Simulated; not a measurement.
# SrFe3 (AuCu3 type): from the first guess to the electronic structure

Computed with an electronic-structure code (DFT PBEsol, scalar-relativistic, plane waves, PAW, unless a step's input says otherwise).

### Step 1. Starting point

The structure is cubic, space group Pm-3m (No. 221). Conventional cell: a = 4.235 Å, b = 4.235 Å, c = 4.235 Å, α = 90.00°, β = 90.00°, γ = 90.00°. Around Sr (site symmetry m-3m) lie 12 Fe at 2.99 Å. Fe (site symmetry 4/mmm) has 4 Sr at 2.99 Å and 8 Fe at 2.99 Å as nearest neighbours.

Coordinates:

```cif
data_structure
_symmetry_space_group_name_H-M 'Pm-3m'
_symmetry_Int_Tables_number 221
_cell_length_a 4.2349
_cell_length_b 4.2349
_cell_length_c 4.2349
_cell_angle_alpha 90.000
_cell_angle_beta 90.000
_cell_angle_gamma 90.000
_cell_volume 75.95
loop_
_atom_site_label
_atom_site_type_symbol
_atom_site_symmetry_multiplicity
_atom_site_Wyckoff_symbol
_atom_site_fract_x
_atom_site_fract_y
_atom_site_fract_z
_atom_site_occupancy
Sr1 Sr 1 a 0.00000 0.00000 0.00000 1
Fe1 Fe 3 c 0.00000 0.50000 0.50000 1
```

The moments start at Fe 2.50 μB.

### Step 2. At the starting volume

input.yaml

```yaml
crystal:
  lattice:
    - [4.2348944718, 0.0, 0.0]
    - [0.0, 4.2348944718, 0.0]
    - [0.0, 0.0, 4.2348944718]
  atoms:
    - { symbol: Sr, position: [0.0, 0.0, 0.0] }
    - { symbol: Fe, position: [0.0, 0.5, 0.5], spin: 2.5 }
    - { symbol: Fe, position: [0.5, 0.5, 0.0], spin: 2.5 }
    - { symbol: Fe, position: [0.5, 0.0, 0.5], spin: 2.5 }
basis:
  ecutwfc: 420
  ecutrho_ratio: 4
kpoints:
  mp_grid: { grid: [8, 8, 8] }
hamiltonian:
  xc: pbesol
scf:
  occupations: { method: gaussian, width: 0.05 }
output:
  forces: true
  stress: true
  eigenvalues: true
  populations: true
magnetization:
  spin_polarized: true
```

Command:

```sh
dft run input.yaml --threads 4 --pin off --max-ram 4096MiB --backend cpu --events-out ev --progress --plain --runs-dir out
```

What time and memory should one allow on 4 threads of an Arm CPU, shared host?

About 9.6 s, with a peak of 0.53 GiB.
